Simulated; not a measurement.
# Be3TeO2: a trial structure relaxed, part 2 of 3

Aim: relax a trial structure of Be3TeO2 and see where it ends.

DFT PBE, scalar-relativistic, plane waves, PAW.

### Step 4. Relaxation on the finer mesh

The end of the coarse run is made exact in the group found at a tolerance of 0.06 Å and reduced to its primitive cell.

Contents of input.yaml:

```yaml
crystal:
  lattice:
    - [4.8333546513, 0.0, 0.0]
    - [-2.4166773257, 4.1858079136, 0.0]
    - [0.0, 0.0, 6.8698640148]
  atoms:
    - { symbol: Be, position: [0.5, 0.0, 0.5] }
    - { symbol: Be, position: [0.0, 0.5, 0.5] }
    - { symbol: Be, position: [0.5, 0.5, 0.5] }
    - { symbol: Te, position: [0.0, 0.0, 0.5] }
    - { symbol: O, position: [0.0, 0.0, 0.223573556] }
    - { symbol: O, position: [0.0, 0.0, 0.776426444] }
basis:
  ecutwfc: 420
kpoints:
  mp_grid: { grid: [12, 12, 6] }
hamiltonian:
  xc: pbe
scf:
  occupations: { method: gaussian, width: 0.1 }
output:
  forces: true
  stress: true
  eigenvalues: true
  write_density: true
  write_potential: true
  elf: true
  volumetric_format: npy
relax:
  adjacent_minimum: "off"
  f_tol: 0.01
  max_steps: 80
  cell: { stress_tol: 0.05 }
```

Command:

```bash
$ dft run input.yaml --threads 1 --pin off --max-ram 2560MiB --backend cpu --events-out ev --progress --plain --runs-dir out
```

Log:

```text
Warning: RAYON_NUM_THREADS=1 ignored (pool sized by the plan → 1); use --threads N
Engine: dft, x86_64-unknown-linux-gnu
Pseudopotentials: kind: paw
Pseudopotential: Be, paw, valence charge 2, recommended cutoff 420 eV (normal), Be.paw
Pseudopotential: Te, paw, valence charge 16, recommended cutoff 420 eV (normal), Te.paw
Pseudopotential: O, paw, valence charge 6, recommended cutoff 420 eV (normal), O.paw
Functional definition: PBE
  parameter kappa = 0.804
  parameter beta = 0.06672455060314922
  exchange = pbe_x(kappa = kappa, mu = beta*pi^2/3)
  correlation = pbe_c(beta = beta)
Crystal: 6 atoms, lattice volume = 138.988 Å³
Basis set: ecut = 420 eV, 2639 PW (Γ), exchange–correlation on 72×72×96 points (8 copies of the dense FFT grid, shifted against one another)
Bands: 23, of which v1, the nominal top of the filled ones, is band 17 counted from 1 (16 counted from 0)
Symmetry: 24 space group operations
Space group: P6/mmm (ITA 191), of the structure as read, at distance tolerance 5.2e-5 Å
k-points: 76 of 864
Non-local potential: Be, projectors of the file, l = 0: 2, l = 1: 2, l = 2: 1
Non-local potential: Te, projectors of the file, l = 0: 2, l = 1: 2, l = 2: 2, l = 3: 2
Non-local potential: O, projectors of the file, l = 0: 2, l = 1: 2, l = 2: 1
PAW form: soft (Blöchl's): semilocal exchange-correlation on the pseudo side does not see the compensation charge
PAW one-centre angular grid: Be, 110 points (default); XC on 64 Gauss nodes
PAW one-centre angular grid: Te, 590 points (default); XC on 64 Gauss nodes
PAW one-centre angular grid: O, 110 points (default); XC on 64 Gauss nodes
Initial density: superposition of atomic densities (neutral atoms: chi_scale 0, normalization atom), corrected by the library's trained network
Initial wavefunctions: pseudopotential atomic-orbital guess
Functional: x = pbe(κ = 0.804, μ = 0.2195149727645171), c = pbe(β = 0.06672455060314922)
SCF iter   1: F=—  HF=-8383.964814 eV  |F-HF|=—  |Δ(HF+E_count)|=         —  Δρ=2.05e-2  dr2=1.15e0  ethr=1.77e-3  ⟨swp⟩=9.7  Hψ=11771  notcnv=0
preconditioner: auto → none  [metal: Δε(μ)=0.037 eV  Ē_g=9.245 eV  σ=0.100 eV  W_gap=0.21  n_scr=22 (ndim 8)  ℏωp=15.4 eV  f_vac=0.315  D(μ)=0.30/eV (n_scr^D=0)  sad-step TF]
SCF iter   2: F=—  HF=-8383.845742 eV  |F-HF|=—  |Δ(HF+E_count)|=   1.19e-1  Δρ=1.54e-2  dr2=2.35e-1  ethr=1.77e-3  ⟨swp⟩=2.5  Hψ=3254  notcnv=0  defer=97
preconditioner: auto → LDOS  [metal: Δε(μ)=0.022 eV  Ē_g=8.911 eV  σ=0.100 eV  W_gap=0.12  n_scr=22 (ndim 8)  ℏωp=15.4 eV  f_vac=0.318  D(μ)=0.91/eV (n_scr^D=2)  β→1.0]
SCF iter   3: F=—  HF=-8383.792609 eV  |F-HF|=—  |Δ(HF+E_count)|=   5.31e-2  Δρ=1.68e-3  dr2=4.14e-3  ethr=6.91e-4  ⟨swp⟩=2.0  Hψ=2543  notcnv=0  defer=112
SCF iter   4: F=—  HF=-8383.792329 eV  |F-HF|=—  |Δ(HF+E_count)|=   2.80e-4  Δρ=3.24e-4  dr2=1.04e-4  ethr=1.22e-5  ⟨swp⟩=2.0  Hψ=2549  notcnv=0  defer=112
SCF iter   5: F=—  HF=-8383.792404 eV  |F-HF|=—  |Δ(HF+E_count)|=   7.51e-5  Δρ=5.82e-5  dr2=6.35e-6  ethr=3.07e-7  ⟨swp⟩=2.8  Hψ=3188  notcnv=0  defer=112
SCF iter   6: F=—  HF=-8383.792354 eV  |F-HF|=—  |Δ(HF+E_count)|=   5.02e-5  Δρ=1.55e-5  dr2=7.09e-7  ethr=1.87e-8  ⟨swp⟩=2.0  Hψ=3046  notcnv=0  defer=116
SCF iter   7: F=-8383.792354 eV  HF=-8383.792354 eV  |F-HF|=1.49e-8  |Δ(HF+E_count)|=   1.47e-7  Δρ=3.74e-6  dr2=1.34e-8  ethr=2.94e-10  ⟨swp⟩=16.0  Hψ=14932  notcnv=0
SCF 1 converged in 7 iterations: F = -8383.792354 eV  dr2 = 1.34e-8
relax step   1: F+E_penalty+E_count = -8383.79235361 eV  Δ(F+E_penalty+E_count) = +0.000e0 eV  max|allowed force component| = 1.050e-2 eV/Å  Δτ_max = 0.0000 Å  P = +0.349 GPa  Ω = 138.988 Å³  (7 SCF iters, dr2 threshold 1.00e-7 eV, accepted)
[... from here on, the SCF cycles and remarks between the steps are left out ...]
relax step   2: F+E_penalty+E_count = -8383.79347812 eV  Δ(F+E_penalty+E_count) = -1.125e-3 eV  max|allowed force component| = 3.217e-3 eV/Å  Δτ_max = 0.0222 Å  P = +0.072 GPa  Ω = 141.410 Å³  energy of the carried Pulay correction = -2.904e-3 eV  (6 SCF iters, dr2 threshold 3.14e-7 eV, accepted)
relax step   3: F+E_penalty+E_count = -8383.79272759 eV  Δ(F+E_penalty+E_count) = +7.505e-4 eV  max|allowed force component| = 2.908e-2 eV/Å  Δτ_max = 0.0319 Å  P = -0.004 GPa  Ω = 143.978 Å³  energy of the carried Pulay correction = -5.929e-3 eV  (6 SCF iters, dr2 threshold 1.36e-7 eV, accepted)
relax step   4: F+E_penalty+E_count = -8383.78608968 eV  Δ(F+E_penalty+E_count) = +6.638e-3 eV  max|allowed force component| = 3.780e-1 eV/Å  Δτ_max = 0.0005 Å  P = -0.568 GPa  Ω = 144.994 Å³  energy of the carried Pulay correction = -7.111e-3 eV  (6 SCF iters, dr2 threshold 1.03e-7 eV, rejected (line search))
relax step   5: F+E_penalty+E_count = -8383.79262965 eV  Δ(F+E_penalty+E_count) = +9.794e-5 eV  max|allowed force component| = 4.244e-3 eV/Å  Δτ_max = 0.0067 Å  P = -0.007 GPa  Ω = 144.384 Å³  energy of the carried Pulay correction = -6.403e-3 eV  (9 SCF iters, accepted)
relax step   6: F+E_penalty+E_count = -8383.79205055 eV  Δ(F+E_penalty+E_count) = +5.791e-4 eV  max|allowed force component| = 1.286e-3 eV/Å  Δτ_max = 0.0084 Å  P = +0.004 GPa  Ω = 144.963 Å³  energy of the carried Pulay correction = -7.076e-3 eV  (8 SCF iters, accepted)
relax step   7: F+E_penalty+E_count = -8383.80092858 eV  Δ(F+E_penalty+E_count) = -8.878e-3 eV  max|allowed force component| = 4.747e-4 eV/Å  Δτ_max = 0.0000 Å  P = +0.096 GPa  Ω = 144.963 Å³  stress off target by 1.36e-1 GPa  SCF on the basis re-selected at this cell (its energy is not comparable with the rows above)  (7 SCF iters)
relax step   8: F+E_penalty+E_count = -8383.79989297 eV  Δ(F+E_penalty+E_count) = +1.036e-3 eV  max|allowed force component| = 1.800e-2 eV/Å  Δτ_max = 0.0272 Å  P = +0.072 GPa  Ω = 147.206 Å³  energy of the carried Pulay correction = -2.367e-3 eV  (6 SCF iters, dr2 threshold 4.63e-8 eV, accepted)
relax step   9: F+E_penalty+E_count = -8383.79837044 eV  Δ(F+E_penalty+E_count) = +1.523e-3 eV  max|allowed force component| = 1.042e-2 eV/Å  Δτ_max = 0.0180 Å  P = +0.015 GPa  Ω = 148.834 Å³  energy of the carried Pulay correction = -4.215e-3 eV  (7 SCF iters, dr2 threshold 4.38e-8 eV, accepted)
relax step  10: F+E_penalty+E_count = -8383.79830558 eV  Δ(F+E_penalty+E_count) = +6.485e-5 eV  max|allowed force component| = 1.385e-4 eV/Å  Δτ_max = 0.0005 Å  P = +0.001 GPa  Ω = 148.898 Å³  energy of the carried Pulay correction = -4.286e-3 eV  (5 SCF iters, dr2 threshold 6.78e-9 eV, accepted)
relax step  11: F+E_penalty+E_count = -8383.80331529 eV  Δ(F+E_penalty+E_count) = -5.010e-3 eV  max|allowed force component| = 1.322e-3 eV/Å  Δτ_max = 0.0000 Å  P = +0.024 GPa  Ω = 148.898 Å³  stress off target by 6.28e-2 GPa  SCF on the basis re-selected at this cell (its energy is not comparable with the rows above)  (7 SCF iters)
relax step  12: F+E_penalty+E_count = -8383.80255914 eV  Δ(F+E_penalty+E_count) = +7.561e-4 eV  max|allowed force component| = 1.412e-3 eV/Å  Δτ_max = 0.0136 Å  P = +0.022 GPa  Ω = 150.040 Å³  energy of the carried Pulay correction = -1.148e-3 eV  (7 SCF iters, dr2 threshold 9.87e-9 eV, accepted)
relax step  13: F+E_penalty+E_count = -8383.80076397 eV  Δ(F+E_penalty+E_count) = +1.795e-3 eV  max|allowed force component| = 1.093e-2 eV/Å  Δτ_max = 0.0214 Å  P = +0.015 GPa  Ω = 151.898 Å³  energy of the carried Pulay correction = -3.179e-3 eV  (9 SCF iters, accepted)
relax step  14: F+E_penalty+E_count = -8383.80077794 eV  Δ(F+E_penalty+E_count) = -1.398e-5 eV  max|allowed force component| = 5.185e-4 eV/Å  Δτ_max = 0.0005 Å  P = -0.001 GPa  Ω = 151.891 Å³  energy of the carried Pulay correction = -3.169e-3 eV  (5 SCF iters, dr2 threshold 7.46e-9 eV, accepted)
relax step  15: F+E_penalty+E_count = -8383.80427510 eV  Δ(F+E_penalty+E_count) = -3.497e-3 eV  max|allowed force component| = 1.475e-3 eV/Å  Δτ_max = 0.0000 Å  P = +0.005 GPa  Ω = 151.891 Å³  stress off target by 3.15e-2 GPa  SCF on the basis re-selected at this cell (its energy is not comparable with the rows above)  (7 SCF iters)
basis re-selected at this cell: Δ(F+E_penalty+E_count) = -3.497e-3 eV, ΔP = +0.006 GPa vs the last step (what re-selecting the basis moved, of the pressure what is left beyond the Pulay correction that the steps carried, after the strain that the cell walked since its last selection, with what the two solves' SCF thresholds leave and, on support functions, any second-order correction that the steps lacked; it is no measure of the basis error at this ecutwfc). This SCF's stress stands 3.15e-2 GPa from its target on what of the cell is left free (relax.cell.stress_tol is 5.00e-2 GPa) and its largest allowed force component is 1.48e-3 eV/Å (relax.f_tol is 1.00e-2 eV/Å): within both
WARN: The input density's exchange-correlation potential varies sharply where the density is thin. Do not read a vacuum level from v_tot or v_xc, or from such a field of the output density. On a cell that repeats whose density bears no net charge and no dipole along the vacuum's axis use v_es (v_loc + v_h of the components); under efield.dipole_correction with no amplitude use v_es + v_field, which holds any external_charges[].barrier, or the levels of the report's work_function block, which leave it out; under a non-zero efield.amplitude the vacuum is tilted and has no level; on a cell that repeats and bears such a dipole with no correction it is tilted too, and efield.dipole_correction with no amplitude gives each side of its ramp a level where efield: is served; in a cell that repeats whose density bears a net charge (total_charge, or a fill off its count) it is curved and has none; of a slab under crystal.periodic whose density bears no net charge use v_es, which has a level on each side, short of where the two are joined; of another it falls or rises all the way out and has none; of a slab beside external_charges read slab_vacuum_level instead, which it has where they leave it neutral. The grid or the basis barely resolves most such structure, and the values can differ between equally converged runs; as a rule a tighter scf.convergence.dr2_threshold does not remove it. Where the density itself ripples (under the LDA too) a higher basis.ecutwfc lessens it. The files hold the spikes' plane waves up to the density's cutoff. Files: v_tot and the like, and their columns of v_z.tsv (output.write_potential); v_xc and the like, and their columns of v_comp_z.tsv (output.write_potential_components); where files of the output density stand in their place, no point of their own thin density is over the threshold below, and this is of outcome.potential() and, of a run that writes arrays (npy), the arrays of these names. Measured: with its Gaussian average of σ = 0.25 Å subtracted twice, the exchange-correlation potential is over 0.1 eV at 3219 of the grid points where the equally averaged density (valence and model cores) is under 1e-3 e/Å³, and 2.05 eV at the most among them, at an averaged density of 3.3e-4 e/Å³. See output.write_potential in the manual, Limitations
SCF converged after 7 iterations
Free energy (F): -8383.804275 eV
Harris-Foulkes:  -8383.804275 eV  (|F-HF|=1.04e-9)
Internal energy: -8383.802042 eV  (E = F + TS)
E sigma→0 (E₀):  -8383.803159 eV
Entropy (-TS):   -0.002233 eV (-0.372 meV/atom)
Fermi energy:    0.431982 eV
--- Per-component energies (eV) ---
  E_band       = -509.900817
  E_kinetic    = 579.565161
  E_local      = -4193.827110  (includes V_loc(G=0)·N_el)
  E_nonlocal   = -198.965651
  E_hartree    = 2053.396102
  E_xc         = -324.094996
  E_vxc        = -345.635850  (∫ρ·V_xc dr)
  E_paw        = -5158.343825  (= ΣΔE_a)
  E_vpaw       = -457.834192  (= ΣTr[D̂ρ^β])
  E_aug_tail   = 0.004496  (compensation charges beyond the density's cutoff)
  E_ewald      = -1141.536219
  E_smearing   = -0.002233  (= −TS)
  E_closure    = 0.000000  (closes the sum)
  Σ components = -8383.804275   (vs F -8383.804275, Δ=0.00e0)
--- Forces (eV/Å), atoms counted from 1 ---
  atom   1  Be     0.00000000    -0.00000000     0.00000000
  atom   2  Be     0.00000000     0.00000000     0.00000000
  atom   3  Be    -0.00000000    -0.00000000     0.00000000
  atom   4  Te    -0.00000000     0.00000000     0.00000000
  atom   5  O     -0.00000000     0.00000000     0.00147528
  atom   6  O      0.00000000    -0.00000000    -0.00147528
  max |Σ_I F_I| component: 2.89e-19 eV/Å
--- Stress (GPa, compression-positive) ---
       -0.008875      -0.000000      -0.000000
       -0.000000      -0.008875       0.000000
       -0.000000       0.000000       0.031516
  P = ⅓ Tr σ = 0.0046 GPa (0.046 kbar)
--- Band table (eV; the first three rows and the last of 76) ---
  k-point 0: bands = ["-37.8110", "-37.8110", "-37.6887", "-37.6285", "-37.6285", "-17.3430", "-16.5769", "-10.7278", "-5.5125", "-5.5125", "-3.6684", "-2.9218", "-1.6082", "-0.8669", "-0.8669", "0.0937", "0.0937", "0.5463", "1.3937", "1.6511", "1.6511", "5.6651", "5.6651"]
  k-point 1: bands = ["-37.8110", "-37.8110", "-37.6887", "-37.6285", "-37.6285", "-17.3414", "-16.5794", "-10.7231", "-5.5122", "-5.5122", "-3.7027", "-2.9017", "-1.6082", "-0.8740", "-0.8740", "0.1013", "0.1013", "0.5178", "1.4433", "1.6515", "1.6515", "5.6615", "5.6615"]
  k-point 2: bands = ["-37.8110", "-37.8110", "-37.6887", "-37.6285", "-37.6285", "-17.3383", "-16.5844", "-10.7136", "-5.5116", "-5.5116", "-3.7664", "-2.8659", "-1.6081", "-0.8872", "-0.8872", "0.1163", "0.1163", "0.4673", "1.5368", "1.6523", "1.6523", "5.6544", "5.6544"]
  k-point 75: bands = ["-37.8115", "-37.8115", "-37.6890", "-37.6286", "-37.6286", "-17.3089", "-16.5754", "-10.4842", "-6.5038", "-6.5038", "-3.6696", "-1.3379", "-1.3379", "-1.1094", "-1.1094", "-0.5761", "0.4597", "0.4597", "2.9907", "2.9907", "4.2580", "4.5318", "7.0991"]
--- Relaxed structure (12 steps of the walk, 11 accepted, 3 SCFs on fresh bases) ---
  F+E_penalty+E_count = -8383.80427510 eV   max|allowed force component| = 1.475e-3 eV/Å   (the final SCF, on the basis selected at the relaxed cell)
  cell:  # Å, volume = 151.8908 Å³
    - [4.850314637540584, 2.8968842998003472e-11, 5.391194959483881e-34]
    - [-2.4251573187953794, 4.200495692443172, 5.3396190013323745e-33]
    - [-4.299652760995864e-33, 9.589077073409092e-33, 7.455228176482738]
  atoms:
    - { symbol: Be, position: [0.5, -1.1414220815239457e-33, 0.5] }
    - { symbol: Be, position: [-1.2747662379652118e-34, 0.5000000000000001, 0.5] }
    - { symbol: Be, position: [0.49999999999999994, 0.5, 0.5] }
    - { symbol: Te, position: [9.03407674229738e-35, 7.778326664839294e-35, 0.5] }
    - { symbol: O, position: [3.146916658794722e-34, 1.5590602380498428e-34, 0.24533187288743322] }
    - { symbol: O, position: [-4.311157188644848e-34, -5.1221129814352444e-34, 0.7546681271125668] }
```

Run time: 8.8 min. Hardware: 1 thread of Intel Xeon at 2.50GHz (Skylake/Cascade Lake), shared host; peak memory 0.57 GiB.

Relaxation path:

```csv
step,E - E(step 1) (eV/cell),largest force component (eV/Å),pressure (GPa),volume (Å³)
1,0.0000,0.0105,0.35,138.99
2,-0.0011,0.0032,0.07,141.41
3,-0.0004,0.0291,0.00,143.98
4,0.0063,0.3780,-0.57,144.99
5,-0.0003,0.0042,-0.01,144.38
6,0.0003,0.0013,0.00,144.96
7,-0.0086,0.0005,0.10,144.96
8,-0.0075,0.0180,0.07,147.21
9,-0.0060,0.0104,0.01,148.83
10,-0.0060,0.0001,0.00,148.90
11,-0.0110,0.0013,0.02,148.90
12,-0.0102,0.0014,0.02,150.04
13,-0.0084,0.0109,0.01,151.90
14,-0.0084,0.0005,0.00,151.89
15,-0.0119,0.0015,0.00,151.89
```

Step 1 is the start. Steps 7, 11, 15 each repeat the geometry before them on a plane-wave basis chosen anew, so the energy can jump there without any move. Step 4 was tried and not accepted. The walk judges its steps with a correction for the finite basis (Pulay term) that this column leaves out, so accepted steps can climb here and lower ones be refused.

|  | before | after | change |
| --- | --- | --- | --- |
| a (Å) | 4.833 | 4.850 | +0.4 % |
| b (Å) | 4.833 | 4.850 | +0.4 % |
| c (Å) | 6.870 | 7.455 | +8.5 % |
| volume (Å³/atom) | 23.16 | 25.32 | +9.3 % |
| shortest distance (Å) | 1.899 | 1.899 | 0.0 % |
| space group (0.01 Å) | P6/mmm | P6/mmm | same |

The end holds layers, chains or molecules that no bond joins, and this functional has no dispersion term, so the space between them comes out too large.

The run keeps the 24 symmetry operations of the start, so it could not have lowered the symmetry.

Density in a lattice plane of the grid's cell (edges 4.85 and 7.46 Å, at 0.000 of the third edge), which holds Be and Te and O.

Values in e/Å³, 12 rows by 8 columns:
```
 0.08  0.04  0.01  0.00  0.00  0.00  0.01  0.04
 1.95  0.54  0.06  0.01  0.00  0.01  0.06  0.54
 7.25  1.84  0.12  0.02  0.01  0.02  0.12  1.84
 1.84  0.67  0.12  0.04  0.03  0.04  0.12  0.67
 3.75  0.86  0.26  0.15  0.09  0.15  0.26  0.86
17.70  3.95  0.47  0.27  0.06  0.27  0.47  3.95
 3.75  0.86  0.26  0.15  0.09  0.15  0.26  0.86
 1.84  0.67  0.12  0.04  0.03  0.04  0.12  0.67
 7.25  1.84  0.12  0.02  0.01  0.02  0.12  1.84
 1.95  0.54  0.06  0.01  0.00  0.01  0.06  0.54
 0.08  0.04  0.01  0.00  0.00  0.00  0.01  0.04
 0.01  0.01  0.00  0.00  0.00  0.00  0.00  0.01
```
Columns run along the first of these edges and rows up along the second, over one cell in 8 and 12 even steps from the bottom left corner. Atoms in the plane (fractional): Be at (0.50, 0.50), Te at (0.00, 0.50), O at (0.00, 0.25), O at (1.00, 0.75).

ELF in the same plane.

Ten even steps from '0' (0.00) to '9' (0.85):
```
0000000000000000
5543100000001345
9986410000014689
8998520000025899
3798510000015897
6886210000012688
7653111101111356
3343443101344343
0135775000577531
4025785000587520
0135775000577531
3343443101344343
7653111101111356
6886210000012688
3798510000015897
8998520000025899
9986410000014689
5543100000001345
0000000000000000
0000000000000000
```
Columns run along the first of these edges and rows up along the second, over one cell in 16 and 20 even steps from the bottom left corner. Atoms in the plane (fractional): Be at (0.50, 0.50), Te at (0.00, 0.50), O at (0.00, 0.25), O at (1.00, 0.75).

Both are smooth fields of the valence electrons: close to the nuclei they are not physical.

Outside the cores ELF peaks at 0.92 between the atoms, 1.3 Å from Be; 0.86 beside O, off the lines to its neighbours, 0.6 Å from O; 0.76 on the Be–Te line, 1.0 Å from Be.

[end of part 2 of 3]
